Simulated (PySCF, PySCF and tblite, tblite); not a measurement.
# Pd(C2H4)3 (C₆H₁₂Pd): a path driven as spin, and NMR exchange

Aim: the barrier and rate of spin in Pd(C2H4)3 (C₆H₁₂Pd) (`[CH2]1=[CH2]->[Pd]<-123(<-[CH2]=[CH2]->2)<-[CH2]=[CH2]->3`), and what it does to NMR lines.

Computed with tblite 0.8.0 (tight binding) and PySCF 2.14.0 (DFT, with response routines of our own); each step states its level. Atoms count from 0 throughout.

## (1) The starting structure

19 atoms, charge 0, multiplicity 1; geometry from: force field or distance geometry start.

Bonds of the start (Å): C13–C14 1.38, C13–H15 1.07, C13–H16 1.09, C14–H17 1.08, C14–H18 1.08, C1–C2 1.36, C1–H3 1.09, C1–H4 1.08, C2–H5 1.09, C2–H6 1.09, C7–C8 1.37, C7–H10 1.09, C7–H9 1.08, C8–H11 1.09, C8–H12 1.10, Pd0–C1 2.21, Pd0–C13 2.22, Pd0–C14 2.23, Pd0–C2 2.23, Pd0–C7 2.23, Pd0–C8 2.22.

## (2) GFN2-xTB relaxation, start minimum

The job: settings as JSON, then the geometry in Å.

```
{"job": {"xc": "GFN2-xTB", "basis": "xTB", "kind": "relax"}, "charge": 0, "multiplicity": 1}
Pd     0.007100    -0.001800    -0.003100
C      2.112200    -0.672500     0.062500
C      2.125000     0.674400    -0.100100
H      2.284600    -1.095700     1.051300
H      2.271000    -1.342300    -0.769300
H      2.266800     1.103100    -1.095800
H      2.282600     1.345100     0.739400
C     -0.464400     2.157500    -0.299900
C     -1.647900     1.472300    -0.197300
H     -0.073600     2.692800     0.555800
H     -0.087300     2.433600    -1.283700
H     -2.221800     1.210100    -1.089500
H     -2.206600     1.473700     0.752000
C     -0.459000    -2.154800     0.302300
C     -1.650800    -1.468900     0.219800
H     -0.076200    -2.693100    -0.544100
H     -0.060400    -2.432500     1.280300
H     -2.199400    -1.221200     1.120100
H     -2.211700    -1.470500    -0.708000
```

The run is started by

```
> OMP_NUM_THREADS=1 python ens_run.py task.json out
```

One launch serves the whole session.

Standard output:

```text
step      E/eV     max force
  0    -638.25046    0.805
  1    -638.26425    0.413
  2    -638.26762    0.115
  3    -638.26848    0.064
  4    -638.26894    0.037
  5    -638.26911    0.028
  6    -638.26922    0.016
  7    -638.26926    0.012
  8    -638.26928    0.009
  9    -638.26930    0.009
 10    -638.26931    0.009
 11    -638.26932    0.008
 12    -638.26932    0.005
 13    -638.26932    0.005
 14    -638.26933    0.004
 15    -638.26933    0.004
 16    -638.26933    0.002
```

The energy fell by 0.019 eV, and the atoms moved 0.01 Å (root mean square).

## (3) Relaxed scan, spin

The job: settings as JSON, then the geometry in Å.

```
{"job": {"xc": "GFN2-xTB", "basis": "xTB", "coordinate": [["t", [[7, 8], 0, [1, 2], 1], 0.5], ["t", [[13, 14], 0, [1, 2], 1], 0.5]], "kind": "drive"}, "charge": 0, "multiplicity": 1}
Pd     0.000117     0.000988    -0.000293
C      2.117817    -0.675705     0.071004
C      2.116214     0.679138    -0.106743
H      2.287706    -1.100556     1.058877
H      2.271687    -1.341195    -0.776943
H      2.270863     1.103760    -1.097252
H      2.283984     1.344593     0.738626
C     -0.471933     2.154063    -0.301249
C     -1.653584     1.476320    -0.194467
H     -0.069243     2.695283     0.553294
H     -0.085706     2.434668    -1.279749
H     -2.218367     1.211790    -1.086948
H     -2.202071     1.471840     0.746062
C     -0.463735    -2.153206     0.308469
C     -1.648071    -1.477528     0.220724
H     -0.073717    -2.693392    -0.552627
H     -0.061506    -2.433692     1.280564
H     -2.198880    -1.214018     1.122157
H     -2.211378    -1.473881    -0.710987
```

Standard output:

```text
point  coordinate     E/eV
  0    -74.700     -638.25622
  1    -59.800     -638.22534
  2    -44.700     -638.19228
  3    -29.500     -638.17106
  4    -14.500     -638.16393
  5      0.500     -638.16209
  6     15.500     -638.15841
  7     30.700     -638.16534
  8     45.800     -638.18904
  9     60.900     -638.22526
 10     75.700     -638.25555
 11     90.500     -638.26411
```

The highest point is number 6, 2.3 kcal/mol above the first.

## (4) Nudged elastic band, leg 1

Changed since step 3:

```diff
@@ -1,2 +1,2 @@
-{"job": {"xc": "GFN2-xTB", "basis": "xTB", "coordinate": [["t", [[7, 8], 0, [1, 2], 1], 0.5], ["t", [[13, 14], 0, [1, 2], 1], 0.5]], "kind": "drive"}, "charge": 0, "multiplicity": 1}
+{"job": {"xc": "GFN2-xTB", "basis": "xTB", "kind": "neb"}, "charge": 0, "multiplicity": 1}
 Pd     0.000117     0.000988    -0.000293
```

Standard output:

```text
image   E - E0 / eV
  0       0.0000
  1       0.0487
  2       0.1014
  3       0.1092
  4       0.0951
  5       0.0270
  6      -0.0000
```

The highest point is number 3, 2.5 kcal/mol above the first.

## (5) Saddle search, leg 1

The job: settings as JSON, then the geometry in Å.

```
{"job": {"xc": "GFN2-xTB", "basis": "xTB", "kind": "saddle"}, "charge": 0, "multiplicity": 1}
Pd    -0.131946     0.000458     0.004397
C      2.104742    -0.190799    -0.663096
C      2.117838     0.196205     0.629703
H      2.195976    -1.240186    -0.931333
H      2.205283     0.533653    -1.468363
H      2.214681     1.245303     0.896959
H      2.231841    -0.528882     1.432594
C     -0.422556     2.013272    -0.815936
C     -1.654284     1.430180    -0.682981
H     -0.065595     2.715068    -0.062303
H      0.060692     2.065553    -1.790044
H     -2.150805     0.984408    -1.545322
H     -2.284379     1.656486     0.176385
C     -0.406862    -2.017202     0.820600
C     -1.638854    -1.431229     0.711460
H     -0.063176    -2.714580     0.056282
H      0.090419    -2.080928     1.787137
H     -2.120464    -0.988985     1.584453
H     -2.282551    -1.647794    -0.140593
```

Standard output:

```text
step      E/eV     max force
  0    -638.16013   0.0350
  1    -638.16350   0.0387
  2    -638.16370   0.0894
  3    -638.16445   0.0110
  4    -638.16493   0.0322
  5    -638.16474   0.0070
  6    -638.16499   0.0049
  7    -638.16502   0.0171
  8    -638.16503   0.0127
  9    -638.16502   0.0117
 10    -638.16500   0.0216
 11    -638.16502   0.0117
 12    -638.16497   0.0296
 13    -638.16503   0.0022
lowest wavenumbers (cm-1): 9.5 74.8 76.8 117.9 123.4 123.4
```

Point group C2v; 0 imaginary modes.

## (6) Saddle search, leg 1

The job: settings as JSON, then the geometry in Å.

```
{"job": {"xc": "GFN2-xTB", "basis": "xTB", "kind": "saddle"}, "charge": 0, "multiplicity": 1}
Pd    -0.129686    -0.000253     0.002680
C      2.106508    -0.119692    -0.683673
C      2.119771     0.119727     0.645394
H      2.194729    -1.134077    -1.070415
H      2.213307     0.687828    -1.403394
H      2.218650     1.134037     1.029762
H      2.240906    -0.687758     1.362945
C     -0.425206     1.987028    -0.880081
C     -1.655679     1.405699    -0.733942
H     -0.057638     2.701514    -0.143353
H      0.048281     2.019094    -1.859513
H     -2.146860     0.945757    -1.591640
H     -2.288750     1.642662     0.120722
C     -0.409949    -1.987349     0.887355
C     -1.642566    -1.404483     0.764266
H     -0.056295    -2.700401     0.141985
H      0.080778    -2.022352     1.858453
H     -2.119101    -0.947121     1.631719
H     -2.291201    -1.639861    -0.079270
```

Standard output:

```text
step      E/eV     max force
  0    -638.15841   0.0293
  1    -638.16282   0.0511
  2    -638.16373   0.0966
  3    -638.16400   0.0188
  4    -638.16478   0.0246
  5    -638.16506   0.0185
  6    -638.16509   0.0105
  7    -638.16499   0.0307
  8    -638.16508   0.0022
lowest wavenumbers (cm-1): -12.6 75.0 77.2 116.8 123.8 124.6
```

It was not shown to link both ends.

## (7) Shieldings, start: PBE0/def2-TZVP+pcSseg-1

The job: settings as JSON, then the geometry in Å.

```
{"job": {"kind": "nmr", "xc": "PBE0", "basis": {"default": "pcSseg-1", "Pd": "def2-TZVP"}, "pop": false}, "charge": 0, "multiplicity": 1}
Pd     0.000117     0.000988    -0.000293
C      2.117817    -0.675705     0.071004
C      2.116214     0.679138    -0.106743
H      2.287706    -1.100556     1.058877
H      2.271687    -1.341195    -0.776943
H      2.270863     1.103760    -1.097252
H      2.283984     1.344593     0.738626
C     -0.471933     2.154063    -0.301249
C     -1.653584     1.476320    -0.194467
H     -0.069243     2.695283     0.553294
H     -0.085706     2.434668    -1.279749
H     -2.218367     1.211790    -1.086948
H     -2.202071     1.471840     0.746062
C     -0.463735    -2.153206     0.308469
C     -1.648071    -1.477528     0.220724
H     -0.073717    -2.693392    -0.552627
H     -0.061506    -2.433692     1.280564
H     -2.198880    -1.214018     1.122157
H     -2.211378    -1.473881    -0.710987
```

Standard output:

```text
coarse grid: 68920 points
cycle   1  E = -361.4020305947  dE = -7.102e+00  |g| = 3.278e+00  |ddm| = 6.150e+00
cycle   2  E = -341.9064070774  dE =  1.950e+01  |g| = 6.694e+00  |ddm| = 2.428e+01
cycle   3  E = -362.4282297786  dE = -2.052e+01  |g| = 2.060e+00  |ddm| = 2.421e+01
cycle   4  E = -363.2995519339  dE = -8.713e-01  |g| = 7.077e-01  |ddm| = 2.528e+00
cycle   5  E = -363.4002506287  dE = -1.007e-01  |g| = 2.534e-01  |ddm| = 7.291e-01
cycle   6  E = -363.4139321303  dE = -1.368e-02  |g| = 8.252e-02  |ddm| = 2.282e-01
cycle   7  E = -363.4150249723  dE = -1.093e-03  |g| = 1.833e-02  |ddm| = 5.666e-02
cycle   8  E = -363.4150865487  dE = -6.158e-05  |g| = 2.727e-03  |ddm| = 1.164e-02
cycle   9  E = -363.4150880153  dE = -1.467e-06  |g| = 4.557e-04  |ddm| = 2.750e-03
final grid: 146120 points
cycle  10  E = -363.4150573852  dE = -4.738e-09  |g| = 9.046e-04  |ddm| = 2.482e-03
cycle  11  E = -363.4150566559  dE =  7.293e-07  |g| = 2.200e-03  |ddm| = 2.161e-03
cycle  12  E = -363.4150575256  dE = -8.697e-07  |g| = 3.582e-04  |ddm| = 1.573e-03
cycle  13  E = -363.4150575513  dE = -2.570e-08  |g| = 1.002e-05  |ddm| = 2.561e-04
cycle  14  E = -363.4150575513  dE = -2.433e-11  |g| = 6.364e-06  |ddm| = 1.811e-05
converged SCF energy = -363.4150575513

GIAO shielding tensors (ppm)
atom      isotropic    diamagn.    paramagn.     s11        s22        s33       span
  0 Pd         nan         nan         nan        nan        nan        nan        nan
  1 C      115.277     255.149    -139.872     55.848    114.073    175.910    120.062
  2 C      115.266     255.144    -139.878     55.816    114.054    175.928    120.113
  3 H       27.732      32.196      -4.464     19.864     25.764     37.567     17.703
  4 H       27.773      32.187      -4.413     19.937     25.711     37.671     17.734
  5 H       27.735      32.189      -4.454     19.879     25.760     37.565     17.686
  6 H       27.772      32.182      -4.411     19.940     25.705     37.670     17.730
  7 C      115.292     255.150    -139.857     55.885    114.059    175.933    120.048
  8 C      115.237     255.146    -139.910     55.792    113.998    175.920    120.127
  9 H       27.744      32.185      -4.441     19.893     25.742     37.596     17.703
 10 H       27.762      32.191      -4.429     19.914     25.728     37.643     17.729
 11 H       27.749      32.190      -4.441     19.897     25.741     37.610     17.713
 12 H       27.755      32.187      -4.431     19.908     25.736     37.622     17.714
 13 C      115.206     255.153    -139.947     55.725    113.972    175.922    120.197
 14 C      115.187     255.154    -139.967     55.695    113.947    175.918    120.223
 15 H       27.741      32.190      -4.449     19.889     25.744     37.590     17.701
 16 H       27.762      32.193      -4.430     19.922     25.730     37.635     17.713
 17 H       27.747      32.192      -4.445     19.897     25.741     37.602     17.704
 18 H       27.754      32.190      -4.435     19.909     25.735     37.620     17.711
```

Run time: 32 s. Hardware: 1 thread of Arm Neoverse V2, shared host; peak memory 0.96 GiB.

Key values: HOMO -6.28 eV, LUMO 0.47 eV; dipole 0.00 D.

(Continued in part 2 of 2.)
